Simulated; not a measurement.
# Mo2W3: what a guessed cell relaxes into, part 4 of 4

The task: take a trial cell of Mo2W3 to zero force and stress.

DFT PBE, scalar-relativistic, plane waves, PAW. Earlier steps stand in the parts before.

## 6. Changing settings: ecutrho_ratio 4, mp_grid.grid [7, 7, 7]

Contents of input.yaml:

```yaml
crystal:
  lattice:
    - [-1.3341571976, 1.3341571976, 11.4911912356]
    - [1.3341571976, -1.3341571976, 11.4911912356]
    - [1.3341571976, 1.3341571976, -11.4911912356]
  atoms:
    - { symbol: Mo, position: [0.6998841834, 0.6998841834, 0.0] }
    - { symbol: Mo, position: [0.3001158166, 0.3001158166, 0.0] }
    - { symbol: W, position: [0.9000301287, 0.9000301287, 0.0] }
    - { symbol: W, position: [0.5, 0.5, 0.0] }
    - { symbol: W, position: [0.0999698713, 0.0999698713, 0.0] }
basis:
  ecutwfc: 420
  ecutrho_ratio: 4
kpoints:
  mp_grid: { grid: [7, 7, 7] }
hamiltonian:
  xc: pbe
scf:
  occupations: { method: gaussian, width: 0.1 }
output:
  forces: true
  eigenvalues: true
  stress: true
```

Command:

```sh
dft run input.yaml --threads 4 --pin off --max-ram 8192MiB --backend cpu --events-out ev --progress --plain --runs-dir out
```

The log of the run, shortened:

```text
Warning: RAYON_NUM_THREADS=4 ignored (pool sized by the plan → 4); use --threads N
[...]
Pseudopotentials: kind: paw
Pseudopotential: Mo, paw, valence charge 14, recommended cutoff 420 eV (normal), Mo.paw
Pseudopotential: W, paw, valence charge 14, recommended cutoff 420 eV (normal), W.paw
Functional definition: PBE
[...]
Crystal: 5 atoms, lattice volume = 81.816 Å³
[...]
  atom   2  Mo     0.00000000     0.00000000    -0.00513158
  atom   3  W      0.00000000     0.00000000     0.00411545
  atom   4  W     -0.00000000    -0.00000000    -0.00000000
  atom   5  W     -0.00000000     0.00000000    -0.00411545
[...]
--- Stress (GPa, compression-positive) ---
       -0.771572      -0.000000      -0.000000
       -0.000000      -0.771572      -0.000000
       -0.000000      -0.000000      -1.038855
  P = ⅓ Tr σ = -0.8607 GPa (-8.607 kbar)
--- Band table (eV; the first three rows and the last of 40) ---
[...]
```

Wall time 1.7 s (4 threads of Arm Neoverse V2, shared host); peak memory 0.44 GiB.

| run | ending | energy change | pressure (GPa) | gap (eV) | force (eV/Å) | cycles | time |
| --- | --- | --- | --- | --- | --- | --- | --- |
| step 5 | converged | 0 | 0.0 | 0.00 | 0.00 | - | 4.7 min |
| variant | converged | +6.4 meV/atom | -0.9 | 0.00 | 0.01 | 7 | 1.7 s |

Of the settings changed, the mesh is the one that moves energies this far. The variant is not converged in its settings.

## 7. What came out

This closing draws on all 4 parts. Changes of volume or cell count from the first structure of part 1.

| quantity | value |
| --- | --- |
| symmetry at the end (tolerance 0.05 Å) | space group I4/mmm (No. 139) |
| conventional cell | a = 2.668 Å, b = 2.668 Å, c = 22.982 Å, α = 90.00°, β = 90.00°, γ = 90.00° |
| volume | 16.36 Å³/atom |
| energy over the elements | +0.37 eV/atom |
| gap on the mesh | none (metal) |

The space group I4/mmm (No. 139) is kept, and the volume per atom shrinks by 7.0 % from the first guess. With a positive formation energy it can't be a ground state. No finished test with a distortion of lower symmetry is shown, so the end may be a saddle point. The runs treat W without spin-orbit coupling. Other magnetic orders were not searched.
